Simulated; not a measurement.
# Ta2Cr3Si: a trial structure relaxed, part 3 of 3

Where does this trial cell of Ta2Cr3Si go when cell and atoms are let free?

DFT PBE, scalar-relativistic, plane waves, PAW. Earlier steps stand in the parts before.

**4. Full relaxation**

The end of the coarse run is made exact in the group found at a tolerance of 0.06 Å and reduced to its primitive cell.

Contents of input.yaml:

```yaml
crystal:
  lattice:
    - [4.6054821704, 0.0, 0.0]
    - [-2.3027410852, 3.9884645562, 0.0]
    - [0.0, 0.0, 5.0732806752]
  atoms:
    - { symbol: Ta, position: [0.3333333333, 0.6666666667, 0.5] }
    - { symbol: Ta, position: [0.6666666667, 0.3333333333, 0.0] }
    - { symbol: Cr, position: [0.0, 0.0, 0.5], spin: 2.01 }
    - { symbol: Cr, position: [0.3333333333, 0.6666666667, 0.0], spin: 2.01 }
    - { symbol: Cr, position: [0.0, 0.0, 0.0], spin: -2.13 }
    - { symbol: Si, position: [0.6666666667, 0.3333333333, 0.5] }
basis:
  ecutwfc: 420
kpoints:
  mp_grid: { grid: [12, 12, 8] }
hamiltonian:
  xc: pbe
scf:
  occupations: { method: gaussian, width: 0.1 }
output:
  forces: true
  stress: true
  eigenvalues: true
  populations: true
magnetization:
  spin_polarized: true
relax:
  adjacent_minimum: "off"
  f_tol: 0.01
  max_steps: 80
  cell: { stress_tol: 0.05 }
```

On the command line:

```bash
dft run input.yaml --threads 4 --pin off --max-ram 8192MiB --backend cpu --events-out ev --progress --plain --runs-dir out
```

Standard output:

```text
Warning: RAYON_NUM_THREADS=4 ignored (pool sized by the plan → 4); use --threads N
Engine: dft, x86_64-unknown-linux-gnu
Pseudopotentials: kind: paw
Pseudopotential: Ta, paw, valence charge 13, recommended cutoff 420 eV (normal), Ta.paw
Pseudopotential: Cr, paw, valence charge 14, recommended cutoff 420 eV (normal), Cr.paw
Pseudopotential: Si, paw, valence charge 4, recommended cutoff 420 eV (normal), Si.paw
Functional definition: PBE
  parameter kappa = 0.804
  parameter beta = 0.06672455060314922
  exchange = pbe_x(kappa = kappa, mu = beta*pi^2/3)
  correlation = pbe_c(beta = beta)
Crystal: 6 atoms, lattice volume = 93.190 Å³
Basis set: ecut = 420 eV, 1847 PW (Γ), exchange–correlation on 64×64×72 points (8 copies of the dense FFT grid, shifted against one another)
Bands: 47, of which v1, the nominal top of the filled ones, is band 36 counted from 1 (35 counted from 0)
Symmetry: 12 space group operations
Space group: P-6m2 (ITA 187), of the structure as read, at distance tolerance 4.5e-5 Å
Magnetic group: BNS 187.209 (UNI 1439), of the structure as read, at distance tolerance 4.5e-5 Å
k-points: 95 of 1152 (time reversal used)
Non-local potential: Ta, projectors of the file, l = 0: 3, l = 1: 2, l = 2: 2, l = 3: 1
Non-local potential: Cr, projectors of the file, l = 0: 3, l = 1: 2, l = 2: 3, l = 3: 1
Non-local potential: Si, projectors of the file, l = 0: 2, l = 1: 2, l = 2: 2
PAW form: soft (Blöchl's): semilocal exchange-correlation on the pseudo side does not see the compensation charge
PAW one-centre angular grid: Ta, 590 points (default); XC on 64 Gauss nodes
PAW one-centre angular grid: Cr, 590 points (default); XC on 64 Gauss nodes
PAW one-centre angular grid: Si, 110 points (default); XC on 64 Gauss nodes
Initial density: superposition of atomic densities (chi_scale 0.1, normalization cell)
Starting moments: Σ|m| = 6.15 μB on 3 of 6 sites
Initial wavefunctions: pseudopotential atomic-orbital guess
Functional: x = pbe(κ = 0.804, μ = 0.2195149727645171), c = pbe(β = 0.06672455060314922)
SCF iter   1: F=—  HF=-30633.749967 eV  |F-HF|=—  |Δ(HF+E_count)|=         —  Δρ=8.47e-2 (↑8.47e-2 ↓7.61e-2)  dr2=2.57e1  dr2_m=2.16e-1  M=1.413 μB ∫|m|=5.290 μB  β_m=0.30  ethr=3.10e-3  ⟨swp⟩=5.5  Hψ=31529  notcnv=0
Mixer restart at iter 1: flushing history
preconditioner: auto → Kerker (q_TF=auto, 2.613 Å⁻¹)  [metal: Δε(μ)=0.003 eV  Ē_g=4.716 eV  σ=0.100 eV  W_gap=0.02  n_scr=22 (ndim 8)  ℏωp=21.8 eV  f_vac=0.000  D(μ)=7.42/eV (n_scr^D=84)]
spin=Collinear: Kerker preconditioning applied to the charge; magnetization (m = ρ↑ − ρ↓) channel mixes plain (no charge-response kernel on spin).
SCF iter   2: F=—  HF=-30630.855566 eV  |F-HF|=—  |Δ(HF+E_count)|=    2.89e0  Δρ=3.14e-2 (↑3.09e-2 ↓3.14e-2)  dr2=3.98e0  dr2_m=1.04e-2  M=1.486 μB ∫|m|=5.545 μB  β_m=0.37  ethr=3.10e-3  ⟨swp⟩=3.0  Hψ=19885  notcnv=0  defer=651
SCF iter   3: F=—  HF=-30629.899146 eV  |F-HF|=—  |Δ(HF+E_count)|=   9.56e-1  Δρ=1.45e-2 (↑1.45e-2 ↓1.38e-2)  dr2=4.18e-1  dr2_m=1.86e-2  M=1.487 μB ∫|m|=5.706 μB  β_m=0.69  ethr=3.10e-3  ⟨swp⟩=2.5  Hψ=14008  notcnv=0  defer=651
SCF iter   4: F=—  HF=-30629.989279 eV  |F-HF|=—  |Δ(HF+E_count)|=   9.01e-2  Δρ=4.00e-3 (↑4.00e-3 ↓2.63e-3)  dr2=4.91e-2  dr2_m=2.11e-3  M=1.421 μB ∫|m|=5.832 μB  β_m=0.84  ethr=5.80e-4  ⟨swp⟩=2.3  Hψ=16405  notcnv=0  defer=661
SCF iter   5: F=—  HF=-30630.033129 eV  |F-HF|=—  |Δ(HF+E_count)|=         —  Δρ=1.02e-2 (↑7.62e-3 ↓1.02e-2)  dr2=7.17e-2  dr2_m=5.49e-2  M=1.395 μB ∫|m|=6.263 μB  β_m=0.84  ethr=6.82e-5  ⟨swp⟩=2.0  Hψ=16412  notcnv=0  defer=661
Mixer restart at iter 5: flushing history
SCF iter   6: F=—  HF=-30630.016486 eV  |F-HF|=—  |Δ(HF+E_count)|=   1.66e-2  Δρ=6.18e-3 (↑4.28e-3 ↓6.18e-3)  dr2=9.37e-2  dr2_m=1.28e-3  M=1.420 μB ∫|m|=6.221 μB  β_m=0.71  ethr=6.82e-5  ⟨swp⟩=2.5  Hψ=17335  notcnv=0  defer=663
SCF iter   7: F=—  HF=-30630.020184 eV  |F-HF|=—  |Δ(HF+E_count)|=   3.70e-3  Δρ=4.25e-3 (↑3.25e-3 ↓4.25e-3)  dr2=6.45e-3  dr2_m=1.05e-2  M=1.415 μB ∫|m|=6.377 μB  β_m=0.85  ethr=6.82e-5  ⟨swp⟩=2.1  Hψ=18274  notcnv=0  defer=651
SCF iter   8: F=—  HF=-30630.018240 eV  |F-HF|=—  |Δ(HF+E_count)|=   1.94e-3  Δρ=1.20e-3 (↑1.20e-3 ↓8.83e-4)  dr2=1.56e-3  dr2_m=7.74e-4  M=1.440 μB ∫|m|=6.467 μB  β_m=0.87  ethr=8.96e-6  ⟨swp⟩=2.1  Hψ=15865  notcnv=0  defer=641
SCF iter   9: F=—  HF=-30630.018060 eV  |F-HF|=—  |Δ(HF+E_count)|=   1.80e-4  Δρ=4.03e-4 (↑3.11e-4 ↓4.03e-4)  dr2=3.06e-4  dr2_m=4.53e-5  M=1.444 μB ∫|m|=6.507 μB  β_m=0.84  ethr=2.16e-6  ⟨swp⟩=2.0  Hψ=11853  notcnv=0  defer=641
SCF iter  10: F=—  HF=-30630.018117 eV  |F-HF|=—  |Δ(HF+E_count)|=   5.69e-5  Δρ=3.88e-4 (↑3.88e-4 ↓1.48e-4)  dr2=1.78e-4  dr2_m=3.67e-5  M=1.451 μB ∫|m|=6.518 μB  β_m=0.83  ethr=4.26e-7  ⟨swp⟩=2.0  Hψ=14038  notcnv=0  defer=641
SCF iter  11: F=—  HF=-30630.018118 eV  |F-HF|=—  |Δ(HF+E_count)|=   6.28e-7  Δρ=1.26e-4 (↑6.34e-5 ↓1.26e-4)  dr2=3.34e-5  dr2_m=2.50e-6  M=1.448 μB ∫|m|=6.518 μB  β_m=0.79  ethr=2.47e-7  ⟨swp⟩=2.0  Hψ=12986  notcnv=0  defer=641
SCF iter  12: F=—  HF=-30630.018105 eV  |F-HF|=—  |Δ(HF+E_count)|=   1.25e-5  Δρ=2.76e-5 (↑1.63e-5 ↓2.76e-5)  dr2=1.89e-6  dr2_m=1.38e-7  M=1.449 μB ∫|m|=6.519 μB  β_m=0.89  ethr=4.64e-8  ⟨swp⟩=2.0  Hψ=11487  notcnv=0  defer=641
SCF iter  13: F=—  HF=-30630.018105 eV  |F-HF|=—  |Δ(HF+E_count)|=   7.22e-9  Δρ=9.33e-6 (↑9.33e-6 ↓5.25e-6)  dr2=1.38e-7  dr2_m=9.37e-9  M=1.449 μB ∫|m|=6.520 μB  β_m=0.90  ethr=2.62e-9  ⟨swp⟩=2.0  Hψ=11716  notcnv=0  defer=641
SCF iter  14: F=—  HF=-30630.018105 eV  |F-HF|=—  |Δ(HF+E_count)|=   8.37e-8  Δρ=1.06e-5 (↑1.06e-5 ↓3.01e-6)  dr2=6.79e-8  dr2_m=3.48e-8  M=1.449 μB ∫|m|=6.520 μB  β_m=0.76  ethr=1.91e-10  ⟨swp⟩=2.0  Hψ=15813  notcnv=0  defer=641
SCF iter  15: F=—  HF=-30630.018105 eV  |F-HF|=—  |Δ(HF+E_count)|=   2.13e-8  Δρ=2.24e-6 (↑2.06e-6 ↓2.24e-6)  dr2=2.25e-8  dr2_m=6.65e-10  M=1.449 μB ∫|m|=6.520 μB  β_m=0.88  ethr=9.43e-11  ⟨swp⟩=2.0  Hψ=15770  notcnv=0  defer=641
SCF iter  16: F=-30630.018105 eV  HF=-30630.018105 eV  |F-HF|=3.54e-8  |Δ(HF+E_count)|=   5.68e-9  Δρ=2.79e-6 (↑2.79e-6 ↓2.50e-6)  dr2=3.74e-8  dr2_m=5.87e-10  M=1.449 μB ∫|m|=6.520 μB  ethr=3.12e-11  ⟨swp⟩=8.8  Hψ=29615  notcnv=0
SCF 1 converged in 16 iterations: F = -30630.018105 eV  dr2 = 3.74e-8
relax step   1: F+E_penalty+E_count = -30630.01810537 eV  Δ(F+E_penalty+E_count) = +0.000e0 eV  max|allowed force component| = 7.247e-17 eV/Å  Δτ_max = 0.0000 Å  P = -0.184 GPa  Ω = 93.190 Å³  (16 SCF iters, dr2 threshold 1.00e-7 eV, accepted)
[... 18 lines left out ...]
relax step   2: F+E_penalty+E_count = -30630.01824148 eV  Δ(F+E_penalty+E_count) = -1.361e-4 eV  max|allowed force component| = 9.946e-17 eV/Å  Δτ_max = 0.0000 Å  P = +0.018 GPa  Ω = 93.043 Å³  energy of the carried Pulay correction = +4.826e-5 eV  (10 SCF iters, dr2 threshold 1.83e-7 eV, accepted)
[... 13 lines left out ...]
relax step   3: F+E_penalty+E_count = -30630.01819308 eV  Δ(F+E_penalty+E_count) = +4.840e-5 eV  max|allowed force component| = 1.249e-16 eV/Å  Δτ_max = 0.0000 Å  P = +0.018 GPa  Ω = 93.043 Å³  stress off target by 3.70e-2 GPa  SCF on the basis re-selected at this cell (its energy is not comparable with the rows above)  (7 SCF iters)
basis re-selected at this cell: Δ(F+E_penalty+E_count) = +4.840e-5 eV, ΔP = -0.001 GPa vs the last step (what re-selecting the basis moved, of the pressure what is left beyond the Pulay correction that the steps carried, after the strain that the cell walked since its last selection, with what the two solves' SCF thresholds leave and, on support functions, any second-order correction that the steps lacked; it is no measure of the basis error at this ecutwfc). This SCF's stress stands 3.70e-2 GPa from its target on what of the cell is left free (relax.cell.stress_tol is 5.00e-2 GPa) and its largest allowed force component is 1.25e-16 eV/Å (relax.f_tol is 1.00e-2 eV/Å): within both
SCF converged after 7 iterations
Magnetization: 1.4408 μB (36.7204 up, 35.2796 down)
Absolute magnetization: 6.4891 μB (∫|ρ↑−ρ↓|, with the PAW one-centre terms)
Spin contamination: 1.8644 ħ² per cell (⟨S²⟩ above its minimum at these occupations)
Per-site moments (μB) at R_I (Å): [(-0.14381546963496344, 1.0455887269354722), (-0.012192367233062464, 1.0455887269354722), (1.8079021103395818, 1.0455887269354722), (1.7244482799322869, 1.0455887269354722), (-1.90909218133237, 1.0455887269354722), (-0.03221243337247611, 1.0455887269354722)]
Free energy (F): -30630.018193 eV
Harris-Foulkes:  -30630.018193 eV  (|F-HF|=3.64e-12)
Internal energy: -30629.982931 eV  (E = F + TS)
E sigma→0 (E₀):  -30630.000562 eV
Entropy (-TS):   -0.035262 eV (-5.877 meV/atom)
Fermi energy:    16.048064 eV
--- Per-component energies (eV) ---
  E_band       = -805.624636
  E_kinetic    = 1802.855125
  E_local      = -6052.870299  (includes V_loc(G=0)·N_el)
  E_nonlocal   = 302.028859
  E_hartree    = 2543.544457
  E_xc         = -909.406410
  E_vxc        = -986.971699  (∫ρ·V_xc dr)
  E_paw        = -20898.080667  (= ΣΔE_a)
  E_vpaw       = -957.756926  (= ΣTr[D̂ρ^β])
  E_aug_tail   = 0.001414  (compensation charges beyond the density's cutoff)
  E_ewald      = -7418.055410
  E_smearing   = -0.035262  (= −TS)
  E_closure    = -0.000000  (closes the sum)
  Σ components = -30630.018193   (vs F -30630.018193, Δ=0.00e0)
--- Forces (eV/Å), atoms counted from 1 ---
  atom   1  Ta    -0.00000000     0.00000000    -0.00000000
  atom   2  Ta     0.00000000     0.00000000    -0.00000000
  atom   3  Cr     0.00000000    -0.00000000     0.00000000
  atom   4  Cr     0.00000000    -0.00000000     0.00000000
  atom   5  Cr    -0.00000000     0.00000000     0.00000000
  atom   6  Si     0.00000000    -0.00000000     0.00000000
  max |Σ_I F_I| component: 5.32e-17 eV/Å
--- Stress (GPa, compression-positive) ---
        0.036982       0.000000       0.000000
        0.000000       0.036982      -0.000000
        0.000000      -0.000000      -0.020806
  P = ⅓ Tr σ = 0.0177 GPa (0.177 kbar)
--- Band table (eV; the first three rows and the last of 190) ---
  k-point 0 ↑: bands = ["-56.1905", "-55.9252", "-54.1978", "-51.6243", "-51.5540", "-27.6032", "-27.5640", "-27.5640", "-27.3445", "-27.3099", "-27.3099", "-25.6032", "-25.6032", "-25.5417", "-18.3288", "-18.1409", "-18.1409", "-18.1014", "-18.1014", "-18.0562", "5.9709", "10.9126", "12.3758", "12.3758", "13.2752", "13.3765", "13.3765", "13.5850", "14.2008", "14.2025", "14.2025", "14.3900", "14.3900", "15.3936", "15.3936", "15.4838", "15.7455", "15.7455", "16.6993", "16.6993", "16.8589", "16.8589", "18.3481", "18.3481", "19.0513", "19.1227", "19.1227"]
[... 3 lines left out ...]
--- Relaxed structure (2 steps of the walk, 2 accepted, 1 SCFs on fresh bases) ---
  F+E_penalty+E_count = -30630.01819308 eV   max|allowed force component| = 1.249e-16 eV/Å   (the final SCF, on the basis selected at the relaxed cell)
  cell:  # Å, volume = 93.0426 Å³
    - [4.603542925033662, 0.0, 0.0]
    - [-2.301771462516831, 3.986785120491273, 0.0]
    - [0.0, 0.0, 5.069521100293198]
  atoms:
    - { symbol: Ta, position: [0.3333333333333333, 0.6666666666666666, 0.5] }
    - { symbol: Ta, position: [0.6666666666666666, 0.3333333333333333, 0.0] }
    - { symbol: Cr, position: [6.663756969109885e-35, 1.2340139669318043e-34, 0.5] }
    - { symbol: Cr, position: [0.3333333333333333, 0.6666666666666666, 0.0] }
    - { symbol: Cr, position: [-2.993743641660757e-35, -6.974861552223242e-35, 0.0] }
    - { symbol: Si, position: [0.6666666666666666, 0.3333333333333333, 0.5] }
--- Löwdin populations: 6 sites ---
  site symbol       q [e]    m [muB]
     0     Ta     12.8414    -0.2901
     1     Ta     12.9052    -0.0349
     2     Cr     13.8133     2.0512
     3     Cr     13.8807     1.9400
     4     Cr     13.8130    -2.1854
     5     Si      4.2986    -0.0188
  spilling = 0.006220 (of n_electrons = 72.000000)
```

Wall time 27 s (4 threads of AMD EPYC 9R45 (Zen 5), shared host); peak memory 0.93 GiB.

Relaxation path:

| step | energy from step 1 (eV/cell) | largest force component (eV/Å) | pressure (GPa) | volume (Å³) |
| --- | --- | --- | --- | --- |
| 1 | 0.0000 | 0.0000 | -0.18 | 93.19 |
| 2 | -0.0001 | 0.0000 | 0.02 | 93.04 |
| 3 | -0.0001 | 0.0000 | 0.02 | 93.04 |

Step 1 is the start. Step 3 repeats the geometry before it on a plane-wave basis chosen anew for that cell, so its energy need not be comparable with the rows above.

|  | before | after | change |
| --- | --- | --- | --- |
| a (Å) | 4.605 | 4.604 | 0.0 % |
| b (Å) | 4.605 | 4.604 | 0.0 % |
| c (Å) | 5.073 | 5.070 | -0.1 % |
| volume (Å³/atom) | 15.53 | 15.51 | -0.2 % |
| shortest distance (Å) | 2.537 | 2.535 | -0.1 % |
| space group (0.01 Å) | P-6m2 | P-6m2 | same |

Forces and stress were held to the start's 12 operations: a distortion of lower symmetry was not tested.

Per atom:

```
atom  moment in the atom's sphere (μB)  Löwdin electrons
 Ta1                             -0.14             12.84
 Ta2                             -0.01             12.91
 Cr3                              1.81             13.81
 Cr4                              1.72             13.88
 Cr5                             -1.91             13.81
 Si6                             -0.03              4.30
```

The Löwdin counts miss 0.45 of the 72 electrons, which the atomic orbitals do not span, so they are no charges.

**5. Results**

This closing draws on all 3 parts. Changes of volume or cell count from the first structure of part 1.

```
                              quantity                                                                       value
symmetry at the end (tolerance 0.05 Å)                                                 space group P-6m2 (No. 187)
                     conventional cell  a = 4.604 Å, b = 4.604 Å, c = 5.070 Å, α = 90.00°, β = 90.00°, γ = 120.00°
                                volume                                                               15.51 Å³/atom
              energy over the elements                                                               +0.59 eV/atom
                       gap on the mesh                                                                none (metal)
                          total moment                                                                1.44 μB/cell
```

**Reading.** The space group P-6m2 (No. 187) is kept, and the volume per atom shrinks by 4.6 % from the first guess. The formation energy is positive, so the separate elements lie lower. No finished test with a distortion of lower symmetry is shown, so the end may be a saddle point. The runs treat Ta without spin-orbit coupling. Other magnetic orders were not searched.
